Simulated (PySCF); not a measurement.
# C₆N₆Ni (-3): ligand-field states

Aim: compute the ligand-field states of C₆N₆Ni (-3).

Computed with PySCF 2.14.0 and routines of our own; the level stands in each step. Atoms count from 0.

### Step 1. The starting structure

13 atoms, charge -3, states of the metal's open shell are computed; geometry from: model geometry, bond lengths from ionic radii.

### Step 2. Ligand-field states: state-averaged CASSCF in water

The job: settings as JSON, then the geometry in Å.

```
{"job": {"kind": "lf", "basis": {"metal": "x2c-TZVPall", "ligand": "x2c-SVPall"}, "nevpt": true, "solvent": "water"}, "charge": -3, "metal": "Ni", "open_shell": "d7"}
Ni     0.000000     0.000000     0.000000
C      0.000000     0.000000     1.960000
N      0.000000     0.000000     3.125000
C      0.000000     0.000000    -1.960000
N      0.000000     0.000000    -3.125000
C      1.960000     0.000000     0.000000
N      3.125000     0.000000     0.000000
C     -1.960000     0.000000     0.000000
N     -3.125000     0.000000     0.000000
C      0.000000     1.960000     0.000000
N      0.000000     3.125000     0.000000
C     -0.000000    -1.960000     0.000000
N     -0.000000    -3.125000     0.000000
```

Level: state-averaged CASSCF of the metal d shell, SC-NEVPT2 on the averaged canonical orbitals, state-interaction spin-orbit coupling.

The run is started by

```
$ OMP_NUM_THREADS=1 python lf_run.py task.json out
```

This one command runs all jobs of the session in turn.

Log:

```text
basis functions 216, electrons 109, active (7e, 5o)
stage 1: DIIS on the effective Fock matrix, level shift 0.30
cycle   1  E = -2050.7446439317  dE = -2.051e+03  max|g| = 5.053e+00
cycle   2  E = -2028.2305629079  dE =  2.251e+01  max|g| = 7.673e+00
cycle   3  E = -1973.0656716251  dE =  5.516e+01  max|g| = 1.179e+01
cycle   4  E = -2069.8954475992  dE = -9.683e+01  max|g| = 1.985e+00
cycle   5  E = -2071.3758298603  dE = -1.480e+00  max|g| = 7.509e-01
cycle   6  E = -2071.4109284513  dE = -3.510e-02  max|g| = 8.468e-01
cycle   7  E = -2072.3252803843  dE = -9.144e-01  max|g| = 2.105e-01
cycle   8  E = -2072.4096808293  dE = -8.440e-02  max|g| = 9.330e-02
cycle   9  E = -2072.5394529507  dE = -1.298e-01  max|g| = 1.309e-01
cycle  10  E = -2072.6788099228  dE = -1.394e-01  max|g| = 1.667e-01
cycle  11  E = -2072.7771803172  dE = -9.837e-02  max|g| = 2.240e-01
cycle  12  E = -2072.8070162282  dE = -2.984e-02  max|g| = 1.999e-01
cycle  13  E = -2072.8210461574  dE = -1.403e-02  max|g| = 1.846e-01
cycle  14  E = -2072.8271039198  dE = -6.058e-03  max|g| = 1.646e-01
cycle  15  E = -2072.8448499037  dE = -1.775e-02  max|g| = 1.456e-01
stage 2: quasi-Newton rotations from the point of smallest gradient
cycle  17  E = -2072.4871546463  dE = -7.747e-02  max|g| = 1.675e-01
cycle  18  E = -2072.5407452833  dE = -5.359e-02  max|g| = 2.737e-01
cycle  20  E = -2072.7177624432  dE = -1.770e-01  max|g| = 2.073e-01
cycle  21  E = -2072.8312921513  dE = -1.135e-01  max|g| = 1.982e-01
cycle  24  E = -2072.8696114542  dE = -3.832e-02  max|g| = 6.845e-02
cycle  25  E = -2072.8924450744  dE = -2.283e-02  max|g| = 2.121e-02
cycle  26  E = -2072.8945415991  dE = -2.097e-03  max|g| = 1.448e-02
cycle  27  E = -2072.8949204537  dE = -3.789e-04  max|g| = 4.635e-03
cycle  28  E = -2072.8949880629  dE = -6.761e-05  max|g| = 8.083e-04
cycle  29  E = -2072.8949910690  dE = -3.006e-06  max|g| = 2.380e-04
cycle  30  E = -2072.8949915139  dE = -4.449e-07  max|g| = 1.246e-04
cycle  31  E = -2072.8949916236  dE = -1.097e-07  max|g| = 7.209e-05
cycle  32  E = -2072.8949916483  dE = -2.476e-08  max|g| = 2.396e-05
cycle  33  E = -2072.8949916529  dE = -4.623e-09  max|g| = 1.352e-05
cycle  34  E = -2072.8949916538  dE = -9.068e-10  max|g| = 5.720e-06
converged average energy = -2072.8949916538

 mult deg   label        CASSCF/cm-1   NEVPT2/cm-1
   2   2   2Eg                 0.0           0.0
   4   3   4T1g              626.2       24373.3
   2   3   2T2g            16829.4       38061.7
   2   3   2T1g            17605.7       39111.5
   2   3   2T1g            23355.9       43928.1
   4   3   4T2g            19998.0       58286.2
   2   3   2T2g            34154.4       61650.4
   4   3   4T1g            34547.8       69263.1
   2   3   2T2g            47256.8       74311.0
   2   1   2A1g            38947.1       75869.6
   2   3   2T1g            42658.5       78645.4
   2   2   2Eg             45817.8       81576.8
   2   3   2T1g            50759.3       84208.4
   2   3   2T2g            53041.2       87011.5
   2   1   2A2g            60825.7       93155.9
   4   1   4A2g            44569.1       93608.3
   2   2   2Eg             63915.5      107040.6
   2   3   2T1g            72171.4      116881.2
   2   2   2Eg             88104.1      119476.6
   2   3   2T2g            94892.9      132647.5

spin-orbit levels / cm-1
      0.00  x4  2Eg 1.00
  23657.76  x2  4T1g 1.00
  24092.64  x4  4T1g 1.00
  24854.31  x2  4T1g 1.00
  24861.96  x4  4T1g 1.00
  37847.78  x2  2T2g 0.92 2T1g 0.08
  37847.79  x2  2T2g 0.92 2T1g 0.08
  38275.88  x2  2T2g 1.00
  39089.10  x2  2T1g 0.92 2T2g 0.08
  39089.11  x2  2T1g 0.92 2T2g 0.08
  39459.85  x2  2T1g 1.00
  43796.95  x4  2T1g 0.99
  44287.74  x2  2T1g 1.00
  58167.79  x4  4T2g 1.00
  58177.12  x2  4T2g 1.00
  58469.09  x4  4T2g 1.00
  58627.40  x2  4T2g 1.00
  61504.44  x2  2T2g 0.99
  61775.89  x4  2T2g 0.99
  69042.65  x4  4T1g 1.00
  69055.91  x2  4T1g 0.99
  69515.23  x4  4T1g 1.00
```

Wall time 38 s (1 thread of Arm Neoverse V1, shared host); peak memory 0.61 GiB.

Warnings kept with the result: strongly covalent, metal-shell active space is small for this complex.

In short:

```
             quantity     value
spin-orbit constant ζ  646 cm⁻¹
```

Powder susceptibility:

```
T (K)  χT (cm³ K/mol)  μ(eff)
    2           0.395    1.78
    5           0.395    1.78
   10           0.395    1.78
   20           0.396    1.78
   30           0.396    1.78
   50           0.397    1.78
   75           0.398    1.78
  100           0.400    1.79
  150           0.402    1.79
  200           0.405    1.80
  250           0.407    1.80
  300           0.409    1.81
```

### Step 3. Ligand-field states: state-averaged CASSCF (axial bond length × 0.9) in water

The job: settings as JSON, then the geometry in Å.

```
{"job": {"kind": "lf", "basis": {"metal": "x2c-TZVPall", "ligand": "x2c-SVPall"}, "nevpt": true, "solvent": "water", "reuse": true}, "charge": -3, "metal": "Ni", "open_shell": "d7"}
Ni     0.000000     0.000000     0.000000
C      0.000000     0.000000     1.764000
N      0.000000     0.000000     2.929000
C      0.000000     0.000000    -1.764000
N      0.000000     0.000000    -2.929000
C      1.960000     0.000000     0.000000
N      3.125000     0.000000     0.000000
C     -1.960000     0.000000     0.000000
N     -3.125000     0.000000     0.000000
C      0.000000     1.960000     0.000000
N      0.000000     3.125000     0.000000
C     -0.000000    -1.960000     0.000000
N     -0.000000    -3.125000     0.000000
```

Level: state-averaged CASSCF of the metal d shell, SC-NEVPT2 on the averaged canonical orbitals, state-interaction spin-orbit coupling.

Log:

```text
basis functions 216, electrons 109, active (7e, 5o)
start from the orbitals of the previous structure
stage 1: DIIS on the effective Fock matrix, level shift 0.30
cycle   1  E = -2061.9085495602  dE = -2.062e+03  max|g| = 9.486e+00
cycle   2  E = -2071.8282630413  dE = -9.920e+00  max|g| = 9.083e-01
cycle   3  E = -2072.6813353844  dE = -8.531e-01  max|g| = 4.309e-01
cycle   4  E = -2072.4985795789  dE =  1.828e-01  max|g| = 4.045e-01
cycle   5  E = -2072.7443244770  dE = -2.457e-01  max|g| = 1.428e-01
cycle   6  E = -2072.7103603021  dE =  3.396e-02  max|g| = 1.682e-01
cycle   7  E = -2072.6437567809  dE =  6.660e-02  max|g| = 2.219e-01
cycle   8  E = -2072.5746748599  dE =  6.908e-02  max|g| = 2.689e-01
cycle   9  E = -2072.5903885389  dE = -1.571e-02  max|g| = 2.558e-01
cycle  10  E = -2072.5569625161  dE =  3.343e-02  max|g| = 2.807e-01
cycle  11  E = -2072.5429490033  dE =  1.401e-02  max|g| = 2.869e-01
cycle  12  E = -2072.5342898492  dE =  8.659e-03  max|g| = 2.888e-01
cycle  13  E = -2072.5180441416  dE =  1.625e-02  max|g| = 2.947e-01
cycle  14  E = -2072.4200159958  dE =  9.803e-02  max|g| = 3.098e-01
cycle  15  E = -2072.2606217475  dE =  1.594e-01  max|g| = 4.245e-01
stage 2: quasi-Newton rotations from the point of smallest gradient
cycle  17  E = -2072.7924584196  dE = -4.813e-02  max|g| = 6.533e-02
cycle  19  E = -2072.7983988062  dE = -5.940e-03  max|g| = 3.124e-02
cycle  20  E = -2072.8012404698  dE = -2.842e-03  max|g| = 8.228e-03
cycle  21  E = -2072.8015382520  dE = -2.978e-04  max|g| = 4.559e-03
cycle  22  E = -2072.8015728721  dE = -3.462e-05  max|g| = 1.666e-03
cycle  23  E = -2072.8015816562  dE = -8.784e-06  max|g| = 1.025e-03
cycle  24  E = -2072.8015834846  dE = -1.828e-06  max|g| = 6.150e-04
cycle  25  E = -2072.8015842004  dE = -7.157e-07  max|g| = 1.693e-04
cycle  26  E = -2072.8015842937  dE = -9.329e-08  max|g| = 4.715e-05
cycle  27  E = -2072.8015842977  dE = -4.027e-09  max|g| = 7.917e-06
converged average energy = -2072.8015842977

 mult deg   label        CASSCF/cm-1   NEVPT2/cm-1
   2   1   2B1g                0.0           0.0
   2   1   2A1g             9467.9       14364.6
   4   2   4Eg             10619.4       39036.8
   4   1   4A2g            10381.7       39819.1
   2   1   2B2g            16501.4       40327.0
   2   2   2Eg             24256.2       48748.6
   2   1   2A2g            26853.7       53987.7
   2   2   2Eg             29318.9       55672.7
   2   2   2Eg             30806.4       56177.3
   2   1   2A2g            31538.5       57677.6
   4   2   4Eg             30985.2       74934.8
   2   2   2Eg             45955.8       77491.6
   4   1   4A2g            43300.2       83308.1
   4   1   4B2g            39965.5       84779.6
   2   1   2B2g            52383.3       87002.1
   2   2   2Eg             52979.6       89810.2
   2   2   2Eg             54958.7       92403.8
   2   1   2A1g            50162.6       92921.6
   4   2   4Eg             52162.3       94110.0
   2   1   2A2g            55693.6       95047.2
   2   1   2B1g            58439.6       99399.5
   2   1   2B2g            66433.5       99958.0
   2   1   2B2g            61937.1      101155.0
   2   1   2A1g            61875.4      104193.9
   2   1   2A2g            64834.7      106309.7
   2   2   2Eg             67596.6      107241.4
   2   2   2Eg             71124.8      113174.6
   2   1   2B1g            75833.8      114966.6
   4   1   4B1g            64433.9      120168.2
   2   1   2A1g            79209.3      124242.4
   2   1   2B1g            83101.5      132817.0
   2   1   2A1g            99726.7      141307.7
   2   1   2A2g            90813.8      142795.2
   2   2   2Eg             91107.2      142952.5
   2   1   2B1g           106230.7      144659.6
   2   1   2B2g           112219.6      156858.4
   2   2   2Eg            112518.0      157783.5

spin-orbit levels / cm-1
      0.00  x2  2B1g 1.00
  14355.36  x2  2A1g 1.00
  38471.61  x2  4Eg 0.91 4A2g 0.09
  38788.97  x2  4Eg 0.94 4A2g 0.05
  39058.46  x2  4Eg 0.83 4A2g 0.16
  39526.21  x2  4Eg 0.99
  39974.67  x2  4A2g 0.83 4Eg 0.16
  40049.02  x2  4A2g 0.86 4Eg 0.14
  40334.07  x2  2B2g 0.98
  48699.71  x2  2Eg 0.99
  48816.82  x2  2Eg 0.99
  54000.77  x2  2A2g 0.98
  55619.48  x2  2Eg 0.98
  55726.35  x2  2Eg 0.99
  56198.59  x2  2Eg 0.99
  56228.16  x2  2Eg 0.99
  57734.89  x2  2A2g 0.98
  74797.00  x2  4Eg 1.00
  74922.26  x2  4Eg 1.00
  75038.00  x2  4Eg 1.00
  75147.73  x2  4Eg 1.00
  77256.39  x2  2Eg 1.00
  77757.25  x2  2Eg 1.00
  83342.81  x2  4A2g 1.00
  83348.08  x2  4A2g 1.00
  84807.34  x2  4B2g 1.00
  84819.29  x2  4B2g 1.00
  87018.14  x2  2B2g 0.99
  89639.58  x2  2Eg 1.00
  90047.58  x2  2Eg 0.99
```

Wall time 28 s (1 thread of Arm Neoverse V1, shared host); peak memory 0.61 GiB.

Warnings kept with the result: strongly covalent, metal-shell active space is small for this complex.

From this job:

```
             quantity     value
spin-orbit constant ζ  633 cm⁻¹
```

Powder susceptibility:

```
T (K)  χT (cm³ K/mol)  μ(eff)
    2           0.394    1.77
   20           0.394    1.77
  100           0.397    1.78
  300           0.404    1.80
```

### Step 4. Ligand-field states: state-averaged CASSCF (axial bond length × 0.95) in water

Settings changed since step 3:

```diff
@@ -2,6 +2,6 @@
 Ni     0.000000     0.000000     0.000000
-C      0.000000     0.000000     1.764000
-N      0.000000     0.000000     2.929000
-C      0.000000     0.000000    -1.764000
-N      0.000000     0.000000    -2.929000
+C      0.000000     0.000000     1.862000
+N      0.000000     0.000000     3.027000
+C      0.000000     0.000000    -1.862000
+N      0.000000     0.000000    -3.027000
 C      1.960000     0.000000     0.000000
```

With the program's defaults for keys left out, this is: state-averaged CASSCF of the metal d shell, SC-NEVPT2 on the averaged canonical orbitals, state-interaction spin-orbit coupling.

Log:

```text
basis functions 216, electrons 109, active (7e, 5o)
start from the orbitals of the previous structure
stage 1: DIIS on the effective Fock matrix, level shift 0.30
cycle   1  E = -2066.4152783458  dE = -2.066e+03  max|g| = 8.147e+00
cycle   2  E = -2071.9343701051  dE = -5.519e+00  max|g| = 7.166e-01
cycle   3  E = -2072.4758803615  dE = -5.415e-01  max|g| = 8.846e-01
cycle   4  E = -2072.4321687234  dE =  4.371e-02  max|g| = 3.742e-01
cycle   5  E = -2072.7087173378  dE = -2.765e-01  max|g| = 1.746e-01
cycle   6  E = -2072.7927799965  dE = -8.406e-02  max|g| = 1.372e-01
cycle   7  E = -2072.7823726133  dE =  1.041e-02  max|g| = 1.388e-01
cycle   8  E = -2072.8148379872  dE = -3.247e-02  max|g| = 8.197e-02
cycle   9  E = -2072.8373957848  dE = -2.256e-02  max|g| = 1.255e-01
cycle  10  E = -2072.8379922170  dE = -5.964e-04  max|g| = 1.348e-01
cycle  11  E = -2072.8390194420  dE = -1.027e-03  max|g| = 1.019e-01
cycle  12  E = -2072.8038952038  dE =  3.512e-02  max|g| = 1.114e-01
cycle  13  E = -2072.6779727175  dE =  1.259e-01  max|g| = 2.594e-01
cycle  14  E = -2072.6017515872  dE =  7.622e-02  max|g| = 3.288e-01
cycle  15  E = -2072.4965507886  dE =  1.052e-01  max|g| = 3.873e-01
stage 2: quasi-Newton rotations from the point of smallest gradient
cycle  17  E = -2072.8556396606  dE = -4.080e-02  max|g| = 5.617e-02
cycle  18  E = -2072.8571963061  dE = -1.557e-03  max|g| = 3.299e-02
cycle  19  E = -2072.8585554278  dE = -1.359e-03  max|g| = 4.189e-03
cycle  20  E = -2072.8585919340  dE = -3.651e-05  max|g| = 3.318e-03
cycle  21  E = -2072.8586156189  dE = -2.368e-05  max|g| = 8.660e-04
cycle  22  E = -2072.8586172798  dE = -1.661e-06  max|g| = 2.452e-04
cycle  23  E = -2072.8586175978  dE = -3.180e-07  max|g| = 1.047e-04
cycle  24  E = -2072.8586176176  dE = -1.982e-08  max|g| = 4.712e-05
cycle  25  E = -2072.8586176216  dE = -3.981e-09  max|g| = 1.536e-05
cycle  26  E = -2072.8586176222  dE = -6.094e-10  max|g| = 6.457e-06
converged average energy = -2072.8586176222

 mult deg   label        CASSCF/cm-1   NEVPT2/cm-1
   2   1   2B1g                0.0           0.0
   2   1   2A1g             4476.5        6978.0
   4   2   4Eg              5206.5       31273.0
   4   1   4A2g             5166.0       31646.3
   2   1   2B2g            16819.6       39142.8
   2   2   2Eg             20816.3       44157.9
   2   1   2A2g            21954.8       46145.8
   2   2   2Eg             23193.4       47434.3
   2   2   2Eg             27229.0       50073.7
   2   1   2A2g            27196.6       50459.2
   4   2   4Eg             25196.8       66293.6
   2   2   2Eg             38717.2       67115.1
   4   1   4B2g            29160.8       70788.6
   2   1   2B2g            42513.0       73607.3
   4   1   4A2g            38401.6       75698.7
   4   2   4Eg             42449.2       80722.2
   2   2   2Eg             50588.7       81868.3
   2   1   2A1g            44640.9       84418.2
   2   2   2Eg             47841.1       85644.7
   2   1   2A2g            49569.5       87629.8
   2   1   2B2g            56020.1       89522.1
   2   1   2B1g            52000.3       90559.8
   2   1   2B2g            57123.1       90620.2
   2   1   2A1g            52695.9       91733.3
   2   1   2A2g            56193.5       93230.0
   2   2   2Eg             58202.4       94331.0
   2   2   2Eg             61099.0       99451.5
   2   1   2B1g            67329.8      102915.2
   4   1   4B1g            53625.7      106016.2
   2   1   2A1g            71172.2      115722.2
   2   1   2B1g            72692.7      119148.2
   2   1   2A1g            93049.7      128989.2
   2   1   2A2g            80666.1      129082.5
   2   2   2Eg             80790.9      129108.3
   2   1   2B1g            96463.6      131366.9
   2   1   2B2g           102809.3      144046.3
   2   2   2Eg            102885.4      144456.5

spin-orbit levels / cm-1
      0.00  x2  2B1g 1.00
   6972.21  x2  2A1g 1.00
  30654.73  x2  4Eg 0.82 4A2g 0.18
  31005.07  x2  4Eg 0.93 4A2g 0.07
  31183.77  x2  4Eg 0.64 4A2g 0.36
  31766.76  x2  4Eg 1.00
  31927.10  x2  4A2g 0.64 4Eg 0.36
  31981.19  x2  4A2g 0.75 4Eg 0.25
  39130.53  x2  2B2g 0.99
  44051.15  x2  2Eg 0.97
  44226.22  x2  2Eg 0.99
  46215.47  x2  2A2g 0.97
  47428.11  x2  2Eg 0.99
  47481.97  x2  2Eg 0.97
  49945.06  x2  2Eg 0.99
  50171.41  x2  2Eg 0.79 2A2g 0.20
  50589.39  x2  2A2g 0.79 2Eg 0.20
  66159.41  x2  4Eg 1.00
  66281.94  x2  4Eg 0.99
  66396.81  x2  4Eg 0.98
  66516.57  x2  4Eg 1.00
  66982.06  x2  2Eg 0.98
  67316.07  x2  2Eg 0.99
  70835.45  x2  4B2g 1.00
  70843.13  x2  4B2g 1.00
  73632.03  x2  2B2g 0.99
  75727.07  x2  4A2g 0.99
  75744.86  x2  4A2g 1.00
  80465.45  x2  4Eg 1.00
  80675.49  x2  4Eg 0.98
```

Wall time 28 s (1 thread of Arm Neoverse V1, shared host); peak memory 0.63 GiB.

Warnings kept with the result: strongly covalent, metal-shell active space is small for this complex.

From this job:

```
             quantity     value
spin-orbit constant ζ  641 cm⁻¹
```

Powder susceptibility:

```
T (K)  χT (cm³ K/mol)  μ(eff)
    2           0.394    1.77
   20           0.395    1.78
  100           0.398    1.78
  300           0.406    1.80
```

[end of part 1 of 2]
